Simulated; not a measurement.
# SiIrRu3: one candidate of a structure search, part 3 of 3

Aim: relax a trial structure of SiIrRu3 and see where it ends.

DFT PBE, scalar-relativistic, plane waves, PAW. The steps go on from the part before.

## Step 4: Spin check on a coarse mesh

input.yaml reads:

```yaml
crystal:
  lattice:
    - [4.9709671591, 0.0, 0.0]
    - [-2.4854835795, 4.3049838412, 0.0]
    - [0.0, 0.0, 4.405255382]
  atoms:
    - { symbol: Si, position: [0.0, 0.0, 0.5] }
    - { symbol: Ru, position: [0.5, 0.0, 0.5], spin: 1.0 }
    - { symbol: Ru, position: [0.0, 0.5, 0.5], spin: 1.0 }
    - { symbol: Ru, position: [0.5, 0.5, 0.5], spin: 1.0 }
    - { symbol: Ir, position: [0.0, 0.0, 0.0], spin: 1.0 }
basis:
  ecutwfc: 420
kpoints:
  mp_grid: { grid: [6, 6, 4] }
hamiltonian:
  xc: pbe
scf:
  occupations: { method: gaussian, width: 0.1 }
  lower_state_search: "off"
output:
  forces: true
  stress: true
  eigenvalues: true
  populations: true
magnetization:
  spin_polarized: true
```

Command:

```sh
dft run input.yaml --threads 1 --pin off --max-ram 2560MiB --backend cpu --events-out ev --progress --plain --runs-dir out
```

What it wrote, shortened:

```text
[...]
SCF converged after 20 iterations
Magnetization: -0.0000 μB (34.5000 up, 34.5000 down)
Absolute magnetization: 0.0000 μB (∫|ρ↑−ρ↓|, with the PAW one-centre terms)
Spin contamination: 0.0000 ħ² per cell (⟨S²⟩ above its minimum at these occupations)
[...]
       -0.000000       0.007534      -0.000000
       -0.000000      -0.000000      -0.002228
  P = ⅓ Tr σ = 0.0043 GPa (0.043 kbar)
--- Band table (eV; the first three rows and the last of 42) ---
[...]
--- Löwdin populations: 5 sites ---
  site symbol       q [e]    m [muB]
     0     Si      4.1723     0.0000
     1     Ru     15.8568    -0.0000
     2     Ru     15.8568    -0.0000
     3     Ru     15.8568    -0.0000
     4     Ir     16.8037    -0.0000
  spilling = 0.006574 (of n_electrons = 69.000000)
```

Wall time 16 s (1 thread of Intel Xeon Platinum 8488C (Sapphire Rapids), shared host); peak memory 0.51 GiB.

Site by site:

```csv
atom,Löwdin electrons
Si1,4.17
Ru2,15.86
Ru3,15.86
Ru4,15.86
Ir5,16.80
```

The Löwdin counts miss 0.45 of the 69 electrons, which the atomic orbitals do not span, so they are no charges.

The same cell is solved with trial moments on Ir and Ru. The largest site moment that stays is 0.00 μB and the cell's total 0.00 μB. The workflow keeps spin only above 0.25 μB on a site, so the next run goes without spin.

## Step 5: Full relaxation

The end of the coarse run is made exact in the group found at a tolerance of 0.06 Å and reduced to its primitive cell.

input.yaml reads:

```yaml
crystal:
  lattice:
    - [4.9709671591, 0.0, 0.0]
    - [-2.4854835795, 4.3049838412, 0.0]
    - [0.0, 0.0, 4.405255382]
  atoms:
    - { symbol: Si, position: [0.0, 0.0, 0.5] }
    - { symbol: Ru, position: [0.5, 0.0, 0.5] }
    - { symbol: Ru, position: [0.0, 0.5, 0.5] }
    - { symbol: Ru, position: [0.5, 0.5, 0.5] }
    - { symbol: Ir, position: [0.0, 0.0, 0.0] }
basis:
  ecutwfc: 420
kpoints:
  mp_grid: { grid: [12, 12, 8] }
hamiltonian:
  xc: pbe
scf:
  occupations: { method: gaussian, width: 0.1 }
output:
  forces: true
  stress: true
  eigenvalues: true
  write_density: true
  write_potential: true
  elf: true
  volumetric_format: npy
relax:
  adjacent_minimum: "off"
  f_tol: 0.01
  max_steps: 80
  cell: { stress_tol: 0.05 }
```

Command:

```sh
dft run input.yaml --threads 1 --pin off --max-ram 2560MiB --backend cpu --events-out ev --progress --plain --runs-dir out
```

What it wrote:

```text
Warning: RAYON_NUM_THREADS=1 ignored (pool sized by the plan → 1); use --threads N
[... 10 set-up lines as earlier in the session ...]
Crystal: 5 atoms, lattice volume = 94.272 Å³
Basis set: ecut = 420 eV, 1821 PW (Γ), exchange–correlation on 72×72×60 points (8 copies of the dense FFT grid, shifted against one another)
Bands: 42, of which v1, the nominal top of the filled ones, is band 35 counted from 1 (34 counted from 0)
[... 1 set-up line as earlier in the session ...]
Space group: P6/mmm (ITA 191), of the structure as read, at distance tolerance 4.6e-5 Å
k-points: 95 of 1152
[... 10 set-up lines as earlier in the session ...]
SCF iter   1: F=—  HF=-30201.561799 eV  |F-HF|=—  |Δ(HF+E_count)|=         —  Δρ=1.52e-2  dr2=1.17e-1  ethr=1.77e-3  ⟨swp⟩=5.9  Hψ=14922  notcnv=0
preconditioner: auto → LDOS  [metal: Δε(μ)=0.001 eV  Ē_g=4.848 eV  σ=0.100 eV  W_gap=0.01  n_scr=26 (ndim 8)  ℏωp=23.3 eV  f_vac=0.036  D(μ)=8.29/eV (n_scr^D=94)  β→1.0]
SCF iter   2: F=—  HF=-30201.561889 eV  |F-HF|=—  |Δ(HF+E_count)|=   8.98e-5  Δρ=1.60e-2  dr2=1.15e-1  ethr=1.69e-4  ⟨swp⟩=2.2  Hψ=8116  notcnv=0  defer=141
SCF iter   3: F=—  HF=-30201.533057 eV  |F-HF|=—  |Δ(HF+E_count)|=   2.88e-2  Δρ=9.92e-4  dr2=7.54e-4  ethr=1.67e-4  ⟨swp⟩=2.9  Hψ=7178  notcnv=0  defer=141
SCF iter   4: F=—  HF=-30201.533170 eV  |F-HF|=—  |Δ(HF+E_count)|=   1.13e-4  Δρ=3.12e-4  dr2=8.95e-5  ethr=1.09e-6  ⟨swp⟩=2.0  Hψ=5516  notcnv=0  defer=141
SCF iter   5: F=—  HF=-30201.533244 eV  |F-HF|=—  |Δ(HF+E_count)|=   7.45e-5  Δρ=1.25e-4  dr2=2.01e-5  ethr=1.30e-7  ⟨swp⟩=2.4  Hψ=6318  notcnv=0  defer=131
SCF iter   6: F=—  HF=-30201.533244 eV  |F-HF|=—  |Δ(HF+E_count)|=   4.69e-7  Δρ=3.56e-5  dr2=1.05e-6  ethr=2.91e-8  ⟨swp⟩=2.0  Hψ=4610  notcnv=0  defer=128
SCF iter   7: F=-30201.533244 eV  HF=-30201.533244 eV  |F-HF|=2.20e-8  |Δ(HF+E_count)|=   7.16e-8  Δρ=9.70e-6  dr2=7.82e-8  ethr=1.45e-10  ⟨swp⟩=12.3  Hψ=30782  notcnv=0
SCF 1 converged in 7 iterations: F = -30201.533244 eV  dr2 = 7.82e-8
relax step   1: F+E_penalty+E_count = -30201.53324372 eV  Δ(F+E_penalty+E_count) = +0.000e0 eV  max|allowed force component| = 1.809e-29 eV/Å  Δτ_max = 0.0000 Å  P = +0.122 GPa  Ω = 94.272 Å³  (7 SCF iters, dr2 threshold 1.00e-7 eV, accepted)
Crystal: 5 atoms, lattice volume = 94.358 Å³
[... 2 set-up lines as earlier in the session ...]
iter 1 solved again at ethr=3.66e-8 eV; its pass at ethr=3.10e-3 eV (dr2=2.53e-5 eV) is discarded
SCF iter   1: F=—  HF=-30201.533172 eV  |F-HF|=—  |Δ(HF+E_count)|=         —  Δρ=1.09e-4  dr2=2.74e-5  ethr=3.66e-8  ⟨swp⟩=2.0  Hψ=16252  notcnv=0
preconditioner: auto → LDOS  [metal: Δε(μ)=0.003 eV  Ē_g=4.834 eV  σ=0.100 eV  W_gap=0.02  n_scr=26 (ndim 8)  ℏωp=23.3 eV  f_vac=0.034  D(μ)=8.88/eV (n_scr^D=130)  β→1.0]
SCF iter   2: F=—  HF=-30201.533242 eV  |F-HF|=—  |Δ(HF+E_count)|=   6.98e-5  Δρ=8.18e-5  dr2=4.23e-6  ethr=3.66e-8  ⟨swp⟩=2.0  Hψ=5498  notcnv=0
SCF iter   3: F=—  HF=-30201.533241 eV  |F-HF|=—  |Δ(HF+E_count)|=   6.73e-7  Δρ=3.25e-5  dr2=7.93e-7  ethr=6.12e-9  ⟨swp⟩=2.6  Hψ=6962  notcnv=0
SCF iter   4: F=—  HF=-30201.533241 eV  |F-HF|=—  |Δ(HF+E_count)|=   1.33e-7  Δρ=6.56e-6  dr2=8.33e-8  ethr=1.15e-9  ⟨swp⟩=1.0  Hψ=3990  notcnv=0
SCF iter   5: F=-30201.533241 eV  HF=-30201.533241 eV  |F-HF|=3.15e-9  |Δ(HF+E_count)|=   9.71e-9  Δρ=1.46e-6  dr2=3.79e-9  ethr=7.38e-11  ⟨swp⟩=8.3  Hψ=24478  notcnv=0
SCF 2 converged in 5 iterations: F = -30201.533241 eV  dr2 = 3.79e-9
relax step   2: F+E_penalty+E_count = -30201.53324122 eV  Δ(F+E_penalty+E_count) = +2.494e-6 eV  max|allowed force component| = 5.343e-29 eV/Å  Δτ_max = 0.0000 Å  P = -0.023 GPa  Ω = 94.358 Å³  energy of the carried Pulay correction = -2.968e-5 eV  (5 SCF iters, dr2 threshold 5.10e-8 eV, accepted)
Initial wavefunctions: pseudopotential atomic-orbital guess (no wavefunctions were taken with the density)
iter 1 solved again at ethr=5.23e-7 eV; its pass at ethr=3.10e-3 eV (dr2=3.61e-4 eV) is discarded
SCF iter   1: F=—  HF=-30201.533197 eV  |F-HF|=—  |Δ(HF+E_count)|=         —  Δρ=3.32e-6  dr2=8.47e-9  ethr=5.23e-7  ⟨swp⟩=3.6  Hψ=25046  notcnv=0
eigensolver tolerance schedule: the retry pair's looser diagonalisation over-reported the residual by 42607.94 of it (diagonalisation noise at an unbounded share of the residual, at the tolerance the schedule requests for it); recorded, not acted on — ethr = c·dr2/N_el stays at c = 1.0e-1
preconditioner: auto → LDOS  [metal: Δε(μ)=0.003 eV  Ē_g=4.835 eV  σ=0.100 eV  W_gap=0.01  n_scr=26 (ndim 8)  ℏωp=23.3 eV  f_vac=0.034  D(μ)=8.87/eV (n_scr^D=130)  β→1.0]
SCF iter   2: F=—  HF=-30201.533267 eV  |F-HF|=—  |Δ(HF+E_count)|=   6.95e-5  Δρ=2.85e-6  dr2=7.50e-9  ethr=1.23e-11  ⟨swp⟩=3.9  Hψ=11651  notcnv=0
SCF iter   3: F=—  HF=-30201.533267 eV  |F-HF|=—  |Δ(HF+E_count)|=   1.41e-9  Δρ=1.26e-6  dr2=1.10e-9  ethr=1.09e-11  ⟨swp⟩=2.1  Hψ=5014  notcnv=0
SCF iter   4: F=—  HF=-30201.533267 eV  |F-HF|=—  |Δ(HF+E_count)|=  1.46e-11  Δρ=4.71e-7  dr2=1.54e-10  ethr=1.59e-12  ⟨swp⟩=2.0  Hψ=5585  notcnv=0
SCF iter   5: F=—  HF=-30201.533267 eV  |F-HF|=—  |Δ(HF+E_count)|=  2.18e-11  Δρ=2.99e-7  dr2=6.67e-11  ethr=1.00e-12  ⟨swp⟩=7.6  Hψ=20631  notcnv=0
SCF iter   6: F=-30201.533267 eV  HF=-30201.533267 eV  |F-HF|=7.28e-12  |Δ(HF+E_count)|=    0.00e0  Δρ=1.02e-7  dr2=6.43e-12  ethr=1.00e-12  ⟨swp⟩=6.0  Hψ=17369  notcnv=0
SCF 3 converged in 6 iterations: F = -30201.533267 eV  dr2 = 6.43e-12
relax step   3: F+E_penalty+E_count = -30201.53326688 eV  Δ(F+E_penalty+E_count) = -2.566e-5 eV  max|allowed force component| = 1.822e-28 eV/Å  Δτ_max = 0.0000 Å  P = -0.023 GPa  Ω = 94.358 Å³  stress off target by 3.22e-2 GPa  SCF on the basis re-selected at this cell (its energy is not comparable with the rows above)  (6 SCF iters)
basis re-selected at this cell: Δ(F+E_penalty+E_count) = -2.566e-5 eV, ΔP = -0.000 GPa vs the last step (what re-selecting the basis moved, of the pressure what is left beyond the Pulay correction that the steps carried, after the strain that the cell walked since its last selection, with what the two solves' SCF thresholds leave and, on support functions, any second-order correction that the steps lacked; it is no measure of the basis error at this ecutwfc). This SCF's stress stands 3.22e-2 GPa from its target on what of the cell is left free (relax.cell.stress_tol is 5.00e-2 GPa) and its largest allowed force component is 1.82e-28 eV/Å (relax.f_tol is 1.00e-2 eV/Å): within both
SCF converged after 6 iterations
Free energy (F): -30201.533267 eV
Harris-Foulkes:  -30201.533267 eV  (|F-HF|=7.28e-12)
Internal energy: -30201.488918 eV  (E = F + TS)
E sigma→0 (E₀):  -30201.511093 eV
Entropy (-TS):   -0.044348 eV (-8.870 meV/atom)
Fermi energy:    13.977148 eV
--- Per-component energies (eV) ---
  E_band       = -829.229352
  E_kinetic    = 2212.186306
  E_local      = -7974.046260  (includes V_loc(G=0)·N_el)
  E_nonlocal   = 1137.073784
  E_hartree    = 2879.474495
  E_xc         = -890.417547
  E_vxc        = -1058.199079  (∫ρ·V_xc dr)
  E_paw        = -20122.455431  (= ΣΔE_a)
  E_vpaw       = -905.192714  (= ΣTr[D̂ρ^β])
  E_aug_tail   = -0.000425  (compensation charges beyond the density's cutoff)
  E_ewald      = -7443.303841
  E_smearing   = -0.044348  (= −TS)
  E_closure    = -0.000000  (closes the sum)
  Σ components = -30201.533267   (vs F -30201.533267, Δ=0.00e0)
--- Forces (eV/Å), atoms counted from 1 ---
  atom   1  Si     0.00000000    -0.00000000     0.00000000
  atom   2  Ru    -0.00000000     0.00000000     0.00000000
  atom   3  Ru     0.00000000     0.00000000     0.00000000
  atom   4  Ru    -0.00000000     0.00000000     0.00000000
  atom   5  Ir    -0.00000000    -0.00000000     0.00000000
  max |Σ_I F_I| component: 2.67e-28 eV/Å
--- Stress (GPa, compression-positive) ---
       -0.032178      -0.000000       0.000000
       -0.000000      -0.032178       0.000000
        0.000000       0.000000      -0.005375
  P = ⅓ Tr σ = -0.0232 GPa (-0.232 kbar)
--- Band table (eV; the first three rows and the last of 95) ---
  k-point 0: bands = ["-77.4218", "-58.9208", "-58.7005", "-58.7005", "-34.7838", "-34.1571", "-34.1571", "-29.9379", "-29.2004", "-29.2004", "-28.7122", "-28.5241", "-28.5241", "-28.3904", "-28.3904", "-28.3697", "3.1300", "7.6507", "9.0068", "9.0068", "9.8567", "9.8694", "9.8694", "10.1512", "11.3970", "12.1370", "12.1370", "12.4762", "12.4762", "13.0023", "13.3442", "13.3442", "13.4445", "13.4445", "14.2699", "14.7238", "14.7238", "14.8521", "14.8521", "17.1904", "17.4559", "17.6875"]
  k-point 1: bands = ["-77.4217", "-58.9208", "-58.7004", "-58.7004", "-34.7848", "-34.1571", "-34.1571", "-29.9379", "-29.2004", "-29.2004", "-28.7124", "-28.5242", "-28.5242", "-28.3904", "-28.3904", "-28.3697", "3.2597", "7.6587", "9.0164", "9.0164", "9.8289", "9.8894", "9.8894", "10.2261", "10.8100", "12.0024", "12.0024", "12.1975", "12.1975", "13.0765", "13.4516", "13.4516", "13.9065", "13.9065", "14.2649", "14.6526", "14.6526", "14.8832", "14.8832", "17.1905", "17.5835", "17.8858"]
  k-point 2: bands = ["-77.4215", "-58.9207", "-58.7004", "-58.7004", "-34.7871", "-34.1571", "-34.1571", "-29.9379", "-29.2005", "-29.2005", "-28.7130", "-28.5245", "-28.5245", "-28.3904", "-28.3904", "-28.3697", "3.6183", "7.6771", "9.0394", "9.0394", "9.5402", "9.7635", "9.9541", "9.9541", "10.6206", "11.3921", "11.3921", "12.3623", "12.3623", "12.9745", "13.4675", "13.4675", "14.2529", "14.4638", "14.4638", "14.5483", "14.5483", "15.1719", "15.1719", "17.1905", "17.9092", "17.9564"]
  k-point 94: bands = ["-77.4212", "-58.8115", "-58.8115", "-58.7006", "-34.7908", "-34.1572", "-34.1572", "-29.3595", "-29.3595", "-28.9562", "-28.6531", "-28.6198", "-28.6198", "-28.6148", "-28.6148", "-28.5253", "5.9036", "7.5490", "8.0698", "8.0698", "10.1704", "10.3900", "10.3900", "10.8040", "10.8040", "11.3218", "12.1944", "12.1944", "12.2390", "12.2390", "13.2742", "13.2742", "13.3529", "13.3529", "13.7234", "14.0488", "14.8469", "14.9497", "15.0325", "15.0325", "16.6621", "16.6621"]
--- Relaxed structure (2 steps of the walk, 2 accepted, 1 SCFs on fresh bases) ---
  F+E_penalty+E_count = -30201.53326688 eV   max|allowed force component| = 1.822e-28 eV/Å   (the final SCF, on the basis selected at the relaxed cell)
  cell:  # Å, volume = 94.3579 Å³
    - [4.9726032782094745, -2.8877161895528696e-11, 3.1175819346795835e-31]
    - [-2.486301639079729, 4.306400761885622, -4.624099577484856e-20]
    - [1.9884398720344625e-33, -4.731803951433606e-20, 4.406362676499944]
  atoms:
    - { symbol: Si, position: [-1.504632769052528e-36, -7.52316384526264e-37, 0.4999999999999999] }
    - { symbol: Ru, position: [0.4999999999999999, 8.456982425623665e-29, 0.4999999999999999] }
    - { symbol: Ru, position: [-2.7752828655805016e-17, 0.4999999999999999, 0.4999999999999999] }
    - { symbol: Ru, position: [0.4999999999999999, 0.49999999999999994, 0.4999999999999999] }
    - { symbol: Ir, position: [3.241117275716905e-36, 1.8640506906812882e-37, 2.8298997121333476e-73] }
```

It took 43 s on 1 thread of Intel Xeon Platinum 8488C (Sapphire Rapids), shared host; peak memory 0.64 GiB.

Step by step:

```
step  E - E(step 1) (eV/cell)  largest force component (eV/Å)  pressure (GPa)  volume (Å³)
   1                   0.0000                          0.0000            0.12        94.27
   2                   0.0000                          0.0000           -0.02        94.36
   3                   0.0000                          0.0000           -0.02        94.36
```

Step 1 is the start. Step 3 repeats the geometry before it on a plane-wave basis chosen anew for that cell, so its energy need not be comparable with the rows above.

|  | before | after | change |
| --- | --- | --- | --- |
| a (Å) | 4.971 | 4.973 | 0.0 % |
| b (Å) | 4.971 | 4.973 | 0.0 % |
| c (Å) | 4.405 | 4.406 | 0.0 % |
| volume (Å³/atom) | 18.85 | 18.87 | +0.1 % |
| shortest distance (Å) | 2.203 | 2.203 | 0.0 % |
| space group (0.01 Å) | P6/mmm | P6/mmm | same |

Forces and stress were held to the start's 24 operations: a distortion of lower symmetry was not tested.

Density in a lattice plane of the grid's cell (edges 4.97 and 4.41 Å, at 0.000 of the third edge), which holds Si and Ru and Ir.

Ten even steps from ' ' (0.04 e/Å³) to '@' (10.05 e/Å³):
```
%%%%**--..                              ..--**%%
**++==::                                  ::==++
--::..                                      ..::
....                                          ..
                                                
                    ..::::::..                  
                  ..--++**++--..                
                ..--**%%@@%%**--..              
                ..==##@@@@@@##==..              
                ..--**%%@@%%**--..              
                  ..--++**++--..                
                    ..::::::..                  
                                                
....                                          ..
--::..                                      ..::
**++==::                                  ::==++
%%%%**--..                              ..--**%%
%%%%##==..                              ..==##%%
```
Columns run along the first of these edges and rows up along the second, over one cell in 24 and 18 even steps from the bottom left corner. Atoms in the plane (fractional): Si at (1.00, 0.50), Ru at (0.50, 0.50), Ir at (0.00, 0.00).

ELF in the same plane.

Ten even steps from '0' (0.08) to '9' (0.70):
```
689863322100000122336898
998643322111011122334689
875433332211111223333457
554434332112221123343445
777665421134543112456677
778876421358885312467887
345786423689998632468754
322587435897679853478522
632587436985258963478523
322587435897679853478522
345786423689998632468754
778876421358885312467887
777665421134543112456677
554434332112221123343445
875433332211111223333457
998643322111011122334689
689863322100000122336898
359974321100000112347995
```
Columns run along the first of these edges and rows up along the second, over one cell in 24 and 18 even steps from the bottom left corner. Atoms in the plane (fractional): Si at (1.00, 0.50), Ru at (0.50, 0.50), Ir at (0.00, 0.00).

Both are smooth fields of the valence electrons: close to the nuclei they are not physical.

Outside the cores ELF peaks at 0.63 in the shell around Si, 0.9 Å from Si.

## Step 6: What came out

This closing draws on all 3 parts. Changes of volume or cell count from the first structure of part 1.

```
                              quantity                                                                       value
symmetry at the end (tolerance 0.05 Å)                                                space group P6/mmm (No. 191)
                     conventional cell  a = 4.973 Å, b = 4.973 Å, c = 4.406 Å, α = 90.00°, β = 90.00°, γ = 120.00°
                                volume                                                               18.87 Å³/atom
              energy over the elements                                                               +1.14 eV/atom
                       gap on the mesh                                                                none (metal)
```

What this shows: The space group P6/mmm (No. 191) is kept, and the volume per atom grows by 109.5 % from the first guess. The formation energy is positive, so the separate elements lie lower. No finished test with a distortion of lower symmetry is shown, so the end may be a saddle point. The runs treat Ir without spin-orbit coupling. Other magnetic orders were not searched.
